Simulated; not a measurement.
# WO: energy against volume

The task, for WO: follow the energy without spin against volume.

Program: an electronic-structure code. Level of theory: DFT PBE+U, scalar-relativistic, plane waves, PAW. These are calculated values, not measurements.

1 further run of the same task is left out (it didn't finish). Runs told in other sessions of the task aren't counted.

**1. The structure to begin with**

Symmetry: F-43m, No. 216, cubic system. The conventional cell has a = 4.826 Å, b = 4.826 Å, c = 4.826 Å, α = 90.00°, β = 90.00°, γ = 90.00°. W (site symmetry -43m) has 4 O at 2.09 Å in its first shell of neighbours. O (site symmetry -43m) is surrounded by 4 W at 2.09 Å.

Coordinates:

```cif
data_structure
_symmetry_space_group_name_H-M 'F-43m'
_symmetry_Int_Tables_number 216
_cell_length_a 4.8258
_cell_length_b 4.8258
_cell_length_c 4.8258
_cell_angle_alpha 90.000
_cell_angle_beta 90.000
_cell_angle_gamma 90.000
_cell_volume 112.38
loop_
_atom_site_label
_atom_site_type_symbol
_atom_site_symmetry_multiplicity
_atom_site_Wyckoff_symbol
_atom_site_fract_x
_atom_site_fract_y
_atom_site_fract_z
_atom_site_occupancy
W1 W 4 a 0.00000 0.00000 0.00000 1
O1 O 4 d 0.25000 0.25000 0.75000 1
```

It is the result of an earlier relaxation at this level (volume 14.05 Å³/atom; gap on the mesh: 1.15 eV, site moments up to 1.0 μB).

The structure is invented: a known structure type filled with these elements, not a reported compound.

**2. V/V0 = 0.8, start: no spin polarisation**

Contents of input.yaml:

```yaml
crystal:
  lattice:
    - [0.0, 2.2399212995, 2.2399212995]
    - [2.2399212995, 0.0, 2.2399212995]
    - [2.2399212995, 2.2399212995, 0.0]
  atoms:
    - { symbol: W, position: [0.0, 0.0, 0.0] }
    - { symbol: O, position: [0.25, 0.25, 0.25] }
basis:
  ecutwfc: 420
kpoints:
  mp_grid: { grid: [10, 10, 10] }
hamiltonian:
  xc: pbe
  hubbard: { sites: [{ species: W, l: d, u_eff: 6.2 }] }
scf:
  occupations: { method: gaussian, width: 0.02 }
output:
  forces: true
  stress: true
  eigenvalues: true
```

On the command line:

```console
> dft run input.yaml --threads 1 --pin off --max-ram 2560MiB --backend cpu --events-out ev --progress --plain --runs-dir out
```

Standard output, cut to the lines that bear on the results:

```text
Warning: RAYON_NUM_THREADS=1 ignored (pool sized by the plan → 1); use --threads N
W: projections on atomic orbitals take those of the free atom [Kr 4d10 4f14] 5s2 5p6 5d4 6s2, of charge +0.00 (hamiltonian.pseudopotentials.projection_atoms); the dataset's partial waves leave at most 6.5e-5 of an orbital's norm unspanned inside its sphere
O: projections on atomic orbitals take those of the free atom [He] 2s2 2p4, of charge +0.00 (hamiltonian.pseudopotentials.projection_atoms); the dataset's partial waves leave at most 1.9e-8 of an orbital's norm unspanned inside its sphere
[...]
Pseudopotentials: kind: paw
Pseudopotential: W, paw, valence charge 14, recommended cutoff 420 eV (normal), W.paw
Pseudopotential: O, paw, valence charge 6, recommended cutoff 420 eV (normal), O.paw
Functional definition: PBE
[...]
Crystal: 2 atoms, lattice volume = 22.476 Å³
Basis set: ecut = 420 eV, 459 PW (Γ), exchange–correlation on 48×48×48 points (8 copies of the dense FFT grid, shifted against one another)
Bands: 14, of which v1, the nominal top of the filled ones, is band 10 counted from 1 (9 counted from 0)
Symmetry: 24 space group operations
Space group: F-43m (ITA 216), of the structure as read, at distance tolerance 2.8e-5 Å
k-points: 47 of 1000 (time reversal used)
[...]
SCF iter   1: F=—  HF=-10941.890432 eV  |F-HF|=—  |Δ(HF+E_count)|=         —  Δρ=7.37e-2  dr2=9.91e-1  ethr=3.10e-3  ⟨swp⟩=5.8  Hψ=3175  notcnv=0
[...]
SCF iter  12: F=-10941.978628 eV  HF=-10941.978628 eV  |F-HF|=7.58e-9  |Δ(HF+E_count)|=   8.03e-7  Δρ=2.32e-5  dr2=9.29e-8  ethr=5.00e-10  ⟨swp⟩=4.6  Hψ=2938  notcnv=0
[...]
SCF converged after 12 iterations
Free energy (F): -10941.978628 eV
[...]
E sigma→0 (E₀):  -10941.978274 eV
Entropy (-TS):   -0.000708 eV (-0.354 meV/atom)
Fermi energy:    19.654692 eV
[...]
--- Forces (eV/Å), atoms counted from 1 ---
  atom   1  W      0.00000000    -0.00000000     0.00000000
  atom   2  O      0.00000000     0.00000000     0.00000000
[...]
--- Stress (GPa, compression-positive) ---
       52.096510      -0.000000      -0.000000
       -0.000000      52.096510      -0.000000
       -0.000000      -0.000000      52.096510
  P = ⅓ Tr σ = 52.0965 GPa (520.965 kbar)
--- Band table (eV; the first three rows and the last of 47) ---
  k-point 0: bands = ["-54.7903", "-18.9816", "-18.9816", "-18.9816", "-3.3222", "10.5149", "10.5149", "10.5149", "16.9866", "19.0436", "19.0436", "24.9527", "24.9527", "24.9527"]
[...]
Occupation matrices written to <dir>
```

Run time: 10 s. Hardware: 1 thread of Intel Xeon at 2.50GHz (Skylake/Cascade Lake), shared host; peak memory 0.32 GiB.

Read-out: -5470.9891 eV/atom at zero smearing, pressure 52.10 GPa and no gap on the mesh. The log warns that the count of filled bands differs between k-points.

**3. V/V0 = 0.86, start: no spin polarisation**

input.yaml: that of step 2 with these lines changed.

```diff
@@ -2,5 +2,5 @@
   lattice:
-    - [0.0, 2.2399212995, 2.2399212995]
-    - [2.2399212995, 0.0, 2.2399212995]
-    - [2.2399212995, 2.2399212995, 0.0]
+    - [0.0, 2.2945749475, 2.2945749475]
+    - [2.2945749475, 0.0, 2.2945749475]
+    - [2.2945749475, 2.2945749475, 0.0]
   atoms:
```

On the command line:

```console
> dft run input.yaml --threads 1 --pin off --max-ram 2560MiB --backend cpu --events-out ev --progress --plain --runs-dir out
```

Standard output, cut to the lines that bear on the results:

```text
Warning: RAYON_NUM_THREADS=1 ignored (pool sized by the plan → 1); use --threads N
W: projections on atomic orbitals take those of the free atom [Kr 4d10 4f14] 5s2 5p6 5d4 6s2, of charge +0.00 (hamiltonian.pseudopotentials.projection_atoms); the dataset's partial waves leave at most 6.5e-5 of an orbital's norm unspanned inside its sphere
O: projections on atomic orbitals take those of the free atom [He] 2s2 2p4, of charge +0.00 (hamiltonian.pseudopotentials.projection_atoms); the dataset's partial waves leave at most 1.9e-8 of an orbital's norm unspanned inside its sphere
[...]
[... 4 set-up lines as earlier in the session ...]
[...]
Crystal: 2 atoms, lattice volume = 24.162 Å³
[...]
SCF iter  14: F=-10942.392711 eV  HF=-10942.392711 eV  |F-HF|=2.81e-8  |Δ(HF+E_count)|=   1.83e-6  Δρ=2.12e-5  dr2=6.97e-8  ethr=5.00e-10  ⟨swp⟩=4.2  Hψ=2978  notcnv=0
[...]
SCF converged after 14 iterations
Free energy (F): -10942.392711 eV
[...]
E sigma→0 (E₀):  -10942.392612 eV
Entropy (-TS):   -0.000198 eV (-0.099 meV/atom)
Fermi energy:    17.831454 eV
[...]
--- Forces (eV/Å), atoms counted from 1 ---
  atom   1  W      0.00000000    -0.00000000    -0.00000000
  atom   2  O     -0.00000000     0.00000000    -0.00000000
[...]
--- Stress (GPa, compression-positive) ---
       29.892750       0.000000       0.000000
       -0.000000      29.892750      -0.000000
       -0.000000      -0.000000      29.892750
  P = ⅓ Tr σ = 29.8927 GPa (298.927 kbar)
--- Band table (eV; the first three rows and the last of 47) ---
  k-point 0: bands = ["-56.1861", "-20.3980", "-20.3980", "-20.3980", "-4.3298", "9.6630", "9.6630", "9.6630", "15.3622", "17.0801", "17.0801", "23.2569", "23.2569", "23.2569"]
[...]
Occupation matrices written to <dir>
```

It took 9.8 s on 1 thread of Intel Xeon at 2.50GHz (Skylake/Cascade Lake), shared host; peak memory 0.32 GiB.

This run gives -5471.1963 eV/atom at zero smearing, pressure 29.89 GPa and no gap on the mesh. The log warns that the count of filled bands differs between k-points.

**4. V/V0 = 0.92, start: no spin polarisation**

input.yaml: that of step 3 with these lines changed.

```diff
@@ -2,5 +2,5 @@
   lattice:
-    - [0.0, 2.2945749475, 2.2945749475]
-    - [2.2945749475, 0.0, 2.2945749475]
-    - [2.2945749475, 2.2945749475, 0.0]
+    - [0.0, 2.3467421455, 2.3467421455]
+    - [2.3467421455, 0.0, 2.3467421455]
+    - [2.3467421455, 2.3467421455, 0.0]
   atoms:
```

On the command line:

```console
> dft run input.yaml --threads 1 --pin off --max-ram 2560MiB --backend cpu --events-out ev --progress --plain --runs-dir out
```

Standard output, cut to the lines that bear on the results:

```text
Warning: RAYON_NUM_THREADS=1 ignored (pool sized by the plan → 1); use --threads N
W: projections on atomic orbitals take those of the free atom [Kr 4d10 4f14] 5s2 5p6 5d4 6s2, of charge +0.00 (hamiltonian.pseudopotentials.projection_atoms); the dataset's partial waves leave at most 6.5e-5 of an orbital's norm unspanned inside its sphere
O: projections on atomic orbitals take those of the free atom [He] 2s2 2p4, of charge +0.00 (hamiltonian.pseudopotentials.projection_atoms); the dataset's partial waves leave at most 1.9e-8 of an orbital's norm unspanned inside its sphere
[...]
[... 4 set-up lines as earlier in the session ...]
[...]
Crystal: 2 atoms, lattice volume = 25.848 Å³
[...]
SCF iter  16: F=-10942.652237 eV  HF=-10942.652237 eV  |F-HF|=2.27e-8  |Δ(HF+E_count)|=   5.42e-7  Δρ=1.31e-5  dr2=5.59e-8  ethr=5.00e-10  ⟨swp⟩=6.1  Hψ=2846  notcnv=0
[...]
SCF converged after 16 iterations
Free energy (F): -10942.652237 eV
[...]
E sigma→0 (E₀):  -10942.652033 eV
Entropy (-TS):   -0.000408 eV (-0.204 meV/atom)
Fermi energy:    16.340298 eV
[...]
--- Forces (eV/Å), atoms counted from 1 ---
  atom   1  W      0.00000000    -0.00000000     0.00000000
  atom   2  O     -0.00000000     0.00000000     0.00000000
[...]
--- Stress (GPa, compression-positive) ---
       20.481576       0.000000      -0.000000
       -0.000000      20.481576      -0.000000
       -0.000000      -0.000000      20.481576
  P = ⅓ Tr σ = 20.4816 GPa (204.816 kbar)
--- Band table (eV; the first three rows and the last of 47) ---
  k-point 0: bands = ["-57.2580", "-21.5015", "-21.5015", "-21.5015", "-5.1168", "9.0326", "9.0326", "9.0326", "13.9673", "15.2568", "15.2568", "21.9579", "21.9579", "21.9579"]
[...]
Occupation matrices written to <dir>
```

Wall time 10 s (1 thread of Intel Xeon at 2.50GHz (Skylake/Cascade Lake), shared host); peak memory 0.32 GiB.

Result: -5471.3260 eV/atom at zero smearing, pressure 20.48 GPa and no gap on the mesh. The log warns that the count of filled bands differs between k-points.

**5. V/V0 = 0.96, start: no spin polarisation**

input.yaml: that of step 4 with these lines changed.

```diff
@@ -2,5 +2,5 @@
   lattice:
-    - [0.0, 2.3467421455, 2.3467421455]
-    - [2.3467421455, 0.0, 2.3467421455]
-    - [2.3467421455, 2.3467421455, 0.0]
+    - [0.0, 2.3802715633, 2.3802715633]
+    - [2.3802715633, 0.0, 2.3802715633]
+    - [2.3802715633, 2.3802715633, 0.0]
   atoms:
```

On the command line:

```console
> dft run input.yaml --threads 1 --pin off --max-ram 2560MiB --backend cpu --events-out ev --progress --plain --runs-dir out
```

Standard output, cut to the lines that bear on the results:

```text
Warning: RAYON_NUM_THREADS=1 ignored (pool sized by the plan → 1); use --threads N
W: projections on atomic orbitals take those of the free atom [Kr 4d10 4f14] 5s2 5p6 5d4 6s2, of charge +0.00 (hamiltonian.pseudopotentials.projection_atoms); the dataset's partial waves leave at most 6.5e-5 of an orbital's norm unspanned inside its sphere
O: projections on atomic orbitals take those of the free atom [He] 2s2 2p4, of charge +0.00 (hamiltonian.pseudopotentials.projection_atoms); the dataset's partial waves leave at most 1.9e-8 of an orbital's norm unspanned inside its sphere
[...]
[... 4 set-up lines as earlier in the session ...]
[...]
Crystal: 2 atoms, lattice volume = 26.972 Å³
[...]
SCF iter  22: F=-10942.784516 eV  HF=-10942.784516 eV  |F-HF|=1.02e-8  |Δ(HF+E_count)|=   1.36e-6  Δρ=1.05e-5  dr2=2.79e-8  ethr=5.00e-10  ⟨swp⟩=3.9  Hψ=3031  notcnv=0
[...]
SCF converged after 22 iterations
Free energy (F): -10942.784516 eV
[...]
E sigma→0 (E₀):  -10942.784411 eV
Entropy (-TS):   -0.000210 eV (-0.105 meV/atom)
Fermi energy:    15.305630 eV
[...]
--- Forces (eV/Å), atoms counted from 1 ---
  atom   1  W      0.00000000    -0.00000000     0.00000000
  atom   2  O     -0.00000000     0.00000000     0.00000000
[...]
--- Stress (GPa, compression-positive) ---
       19.307595       0.000000      -0.000000
       -0.000000      19.307595      -0.000000
       -0.000000      -0.000000      19.307595
  P = ⅓ Tr σ = 19.3076 GPa (193.076 kbar)
--- Band table (eV; the first three rows and the last of 47) ---
  k-point 0: bands = ["-57.8246", "-22.0938", "-22.0938", "-22.0938", "-5.4932", "8.7443", "8.7443", "8.7443", "13.1713", "14.1493", "14.1493", "21.2820", "21.2820", "21.2820"]
[...]
Occupation matrices written to <dir>
```

Wall time 12 s (1 thread of Intel Xeon at 2.50GHz (Skylake/Cascade Lake), shared host); peak memory 0.32 GiB.

This run gives -5471.3922 eV/atom at zero smearing, pressure 19.31 GPa and no gap on the mesh. The log warns that the count of filled bands differs between k-points.

**6. V/V0 = 1.04, start: no spin polarisation**

input.yaml: that of step 5 with these lines changed.

```diff
@@ -2,5 +2,5 @@
   lattice:
-    - [0.0, 2.3802715633, 2.3802715633]
-    - [2.3802715633, 0.0, 2.3802715633]
-    - [2.3802715633, 2.3802715633, 0.0]
+    - [0.0, 2.4446341649, 2.4446341649]
+    - [2.4446341649, 0.0, 2.4446341649]
+    - [2.4446341649, 2.4446341649, 0.0]
   atoms:
```

On the command line:

```console
> dft run input.yaml --threads 1 --pin off --max-ram 2560MiB --backend cpu --events-out ev --progress --plain --runs-dir out
```

Standard output, cut to the lines that bear on the results:

```text
Warning: RAYON_NUM_THREADS=1 ignored (pool sized by the plan → 1); use --threads N
W: projections on atomic orbitals take those of the free atom [Kr 4d10 4f14] 5s2 5p6 5d4 6s2, of charge +0.00 (hamiltonian.pseudopotentials.projection_atoms); the dataset's partial waves leave at most 6.5e-5 of an orbital's norm unspanned inside its sphere
O: projections on atomic orbitals take those of the free atom [He] 2s2 2p4, of charge +0.00 (hamiltonian.pseudopotentials.projection_atoms); the dataset's partial waves leave at most 1.9e-8 of an orbital's norm unspanned inside its sphere
[...]
[... 4 set-up lines as earlier in the session ...]
[...]
Crystal: 2 atoms, lattice volume = 29.219 Å³
[...]
SCF iter  37: F=-10943.036574 eV  HF=-10943.036574 eV  |F-HF|=3.97e-9  |Δ(HF+E_count)|=  1.46e-11  Δρ=8.53e-6  dr2=7.88e-9  ethr=3.94e-11  ⟨swp⟩=2.1  Hψ=2632  notcnv=0
[...]
SCF converged after 37 iterations
Free energy (F): -10943.036574 eV
[...]
E sigma→0 (E₀):  -10943.036464 eV
Entropy (-TS):   -0.000220 eV (-0.110 meV/atom)
Fermi energy:    13.524381 eV
[...]
--- Forces (eV/Å), atoms counted from 1 ---
  atom   1  W      0.00000000    -0.00000000    -0.00000000
  atom   2  O     -0.00000000     0.00000000     0.00000000
[...]
--- Stress (GPa, compression-positive) ---
       12.871192       0.000000      -0.000000
       -0.000000      12.871192      -0.000000
       -0.000000       0.000000      12.871192
  P = ⅓ Tr σ = 12.8712 GPa (128.712 kbar)
--- Band table (eV; the first three rows and the last of 47) ---
  k-point 0: bands = ["-59.1935", "-23.4678", "-23.4678", "-23.4678", "-6.1795", "8.1204", "8.1204", "8.1204", "11.7864", "12.3756", "12.3756", "19.8294", "19.8294", "19.8294"]
[...]
Occupation matrices written to <dir>
```

Run time: 29 s. Hardware: 1 thread of Intel Xeon at 2.50GHz (Skylake/Cascade Lake), shared host; peak memory 0.35 GiB.

Result: -5471.5182 eV/atom at zero smearing, pressure 12.87 GPa and no gap on the mesh. The log warns that the count of filled bands differs between k-points.

**7. V/V0 = 1.1, start: no spin polarisation**

input.yaml: that of step 6 with these lines changed.

```diff
@@ -2,5 +2,5 @@
   lattice:
-    - [0.0, 2.4446341649, 2.4446341649]
-    - [2.4446341649, 0.0, 2.4446341649]
-    - [2.4446341649, 2.4446341649, 0.0]
+    - [0.0, 2.4907701873, 2.4907701873]
+    - [2.4907701873, 0.0, 2.4907701873]
+    - [2.4907701873, 2.4907701873, 0.0]
   atoms:
```

On the command line:

```console
> dft run input.yaml --threads 1 --pin off --max-ram 2560MiB --backend cpu --events-out ev --progress --plain --runs-dir out
```

Standard output, cut to the lines that bear on the results:

```text
Warning: RAYON_NUM_THREADS=1 ignored (pool sized by the plan → 1); use --threads N
W: projections on atomic orbitals take those of the free atom [Kr 4d10 4f14] 5s2 5p6 5d4 6s2, of charge +0.00 (hamiltonian.pseudopotentials.projection_atoms); the dataset's partial waves leave at most 6.5e-5 of an orbital's norm unspanned inside its sphere
O: projections on atomic orbitals take those of the free atom [He] 2s2 2p4, of charge +0.00 (hamiltonian.pseudopotentials.projection_atoms); the dataset's partial waves leave at most 1.9e-8 of an orbital's norm unspanned inside its sphere
[...]
[... 4 set-up lines as earlier in the session ...]
[...]
Crystal: 2 atoms, lattice volume = 30.905 Å³
[...]
SCF iter  39: F=-10943.132840 eV  HF=-10943.132840 eV  |F-HF|=7.71e-9  |Δ(HF+E_count)|=    0.00e0  Δρ=6.94e-6  dr2=1.63e-8  ethr=8.17e-11  ⟨swp⟩=2.3  Hψ=2724  notcnv=0
[...]
SCF converged after 39 iterations
Free energy (F): -10943.132840 eV
[...]
E sigma→0 (E₀):  -10943.132617 eV
Entropy (-TS):   -0.000446 eV (-0.223 meV/atom)
Fermi energy:    12.418870 eV
[...]
--- Forces (eV/Å), atoms counted from 1 ---
  atom   1  W      0.00000000    -0.00000000     0.00000000
  atom   2  O     -0.00000000    -0.00000000     0.00000000
[...]
--- Stress (GPa, compression-positive) ---
        6.124228       0.000000      -0.000000
       -0.000000       6.124228       0.000000
       -0.000000       0.000000       6.124228
  P = ⅓ Tr σ = 6.1242 GPa (61.242 kbar)
--- Band table (eV; the first three rows and the last of 47) ---
  k-point 0: bands = ["-60.1255", "-24.3993", "-24.3993", "-24.3993", "-6.7308", "7.5863", "7.5863", "7.5863", "10.8688", "11.2839", "11.2839", "18.7538", "18.7538", "18.7538"]
[...]
Occupation matrices written to <dir>
```

It took 32 s on 1 thread of Intel Xeon at 2.50GHz (Skylake/Cascade Lake), shared host; peak memory 0.36 GiB.

Result: -5471.5663 eV/atom at zero smearing, pressure 6.12 GPa and no gap on the mesh. The log warns that the count of filled bands differs between k-points.

**8. V/V0 = 1.18, start: no spin polarisation**

input.yaml: that of step 7 with these lines changed.

```diff
@@ -2,5 +2,5 @@
   lattice:
-    - [0.0, 2.4907701873, 2.4907701873]
-    - [2.4907701873, 0.0, 2.4907701873]
-    - [2.4907701873, 2.4907701873, 0.0]
+    - [0.0, 2.5497451025, 2.5497451025]
+    - [2.5497451025, 0.0, 2.5497451025]
+    - [2.5497451025, 2.5497451025, 0.0]
   atoms:
```

On the command line:

```console
> dft run input.yaml --threads 1 --pin off --max-ram 2560MiB --backend cpu --events-out ev --progress --plain --runs-dir out
```

Standard output, cut to the lines that bear on the results:

```text
Warning: RAYON_NUM_THREADS=1 ignored (pool sized by the plan → 1); use --threads N
W: projections on atomic orbitals take those of the free atom [Kr 4d10 4f14] 5s2 5p6 5d4 6s2, of charge +0.00 (hamiltonian.pseudopotentials.projection_atoms); the dataset's partial waves leave at most 6.5e-5 of an orbital's norm unspanned inside its sphere
O: projections on atomic orbitals take those of the free atom [He] 2s2 2p4, of charge +0.00 (hamiltonian.pseudopotentials.projection_atoms); the dataset's partial waves leave at most 1.9e-8 of an orbital's norm unspanned inside its sphere
[...]
[... 4 set-up lines as earlier in the session ...]
[...]
Crystal: 2 atoms, lattice volume = 33.153 Å³
[...]
SCF iter  38: F=-10943.160495 eV  HF=-10943.160495 eV  |F-HF|=4.91e-11  |Δ(HF+E_count)|=  3.64e-12  Δρ=1.04e-6  dr2=1.29e-10  ethr=1.00e-12  ⟨swp⟩=1.0  Hψ=2524  notcnv=0
[...]
SCF converged after 38 iterations
Free energy (F): -10943.160495 eV
[...]
E sigma→0 (E₀):  -10943.160237 eV
Entropy (-TS):   -0.000515 eV (-0.257 meV/atom)
Fermi energy:    11.039411 eV
[...]
--- Forces (eV/Å), atoms counted from 1 ---
  atom   1  W      0.00000000    -0.00000000     0.00000000
  atom   2  O     -0.00000000     0.00000000    -0.00000000
[...]
--- Stress (GPa, compression-positive) ---
       -1.780958       0.000000      -0.000000
       -0.000000      -1.780958       0.000000
       -0.000000       0.000000      -1.780958
  P = ⅓ Tr σ = -1.7810 GPa (-17.810 kbar)
--- Band table (eV; the first three rows and the last of 47) ---
  k-point 0: bands = ["-61.4127", "-25.6680", "-25.6680", "-25.6680", "-7.4121", "6.9044", "6.9044", "6.9044", "9.7415", "10.0146", "10.0146", "17.3706", "17.3706", "17.3706"]
[...]
Occupation matrices written to <dir>
```

Wall time 30 s (1 thread of Intel Xeon at 2.50GHz (Skylake/Cascade Lake), shared host); peak memory 0.36 GiB.

Result: -5471.5801 eV/atom at zero smearing, pressure -1.78 GPa and no gap on the mesh. The log warns that the count of filled bands differs between k-points.

**9. Summary: the volume**

The cell is scaled evenly at fixed fractional positions; V0 is the volume of the base cell. Start: no spin polarisation.

| V/V0 | energy above the lowest (meV/atom) | pressure (GPa) |
| --- | --- | --- |
| 0.80 | 591 | 52.1 |
| 0.86 | 384 | 29.9 |
| 0.92 | 254 | 20.5 |
| 0.96 | 188 | 19.3 |
| 1.00 | 117 | 18.8 |
| 1.04 | 61.9 | 12.9 |
| 1.10 | 13.8 | 6.1 |
| 1.18 | 0.00 | -1.8 |

**10. Results**

| quantity | value |
| --- | --- |
| lowest point, start “no spin polarisation” | V/V0 = 1.18 |

The pressure passes through zero near V/V0 = 1.162, about 16.32 Å³/atom. The base cell is magnetic, so this curve without spin is not the ground state's. Spin-orbit coupling is left out for W. The final runs have no spin polarisation, so a magnetic state may lie lower.
